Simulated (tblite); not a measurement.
# C7H14O2Si: the cost of one run

Programs: tblite 0.8.0 and PySCF 2.14.0, with density-fitted response routines of our own. Each step states its level of theory. These are calculated values for one molecule in the gas phase, unless marked as measured. Atoms are numbered from 0 throughout.

### 1 The starting structure

24 atoms, charge 0, multiplicity 1; geometry from: force field or distance geometry start.

Bonds of the start (Å): C0–C1 1.49, C1–C2 1.50, C1–O3 1.42, O3–C4 1.39, C4–C5 1.53, C5–C6 1.50, C6–Si7 1.89, C6–C8 1.49, C8–O9 1.22, C6–C4 1.50, C0–H10 1.11, C0–H11 1.13, C0–H12 1.11, C1–H13 1.14, C2–H14 1.10, C2–H15 1.10, C2–H16 1.11, C4–H17 1.13, C5–H18 1.12, C5–H19 1.12, Si7–H20 1.45, Si7–H21 1.48, Si7–H22 1.47, C8–H23 1.10.

### 2 Optimising the geometry with GFN2-xTB

Job settings and geometry (Å):

```
{"job": {"kind": "relax", "xc": "GFN2-xTB", "basis": "xTB"}, "charge": 0, "multiplicity": 1}
C     -2.863800     0.647300     0.434800
C     -1.801400    -0.163400    -0.233500
C     -2.241200    -0.975700    -1.410900
O     -0.665600     0.609700    -0.577100
C      0.390600     0.131000     0.196800
C      1.288300     1.251300     0.726200
C      1.805300     0.276800    -0.291600
Si     2.973200    -1.009000     0.441500
C      2.108200     0.776300    -1.661000
O      2.834600     0.185000    -2.440400
H     -3.752200     0.837400    -0.204000
H     -3.238500     0.060000     1.322600
H     -2.465900     1.592600     0.855600
H     -1.431500    -0.908200     0.539900
H     -1.951000    -2.020400    -1.213400
H     -1.724200    -0.694300    -2.334700
H     -3.345900    -0.927900    -1.487400
H      0.183200    -0.717800     0.906400
H      1.061500     2.289800     0.386300
H      1.522900     1.117300     1.817100
H      3.763700    -1.683800    -0.565800
H      2.136500    -2.033500     1.106300
H      3.782000    -0.336800     1.470600
H      1.619600     1.715900    -1.943300
```

Started as:

```sh
OMP_NUM_THREADS=1 python probes_run.py task.json out
```

The driver reads the jobs from task.json and runs them one after another.

Q: Estimate the wall time and peak memory of this first job on 1 thread of Arm Neoverse V2, shared host.

About 1.4 s, with a peak of 0.18 GiB.
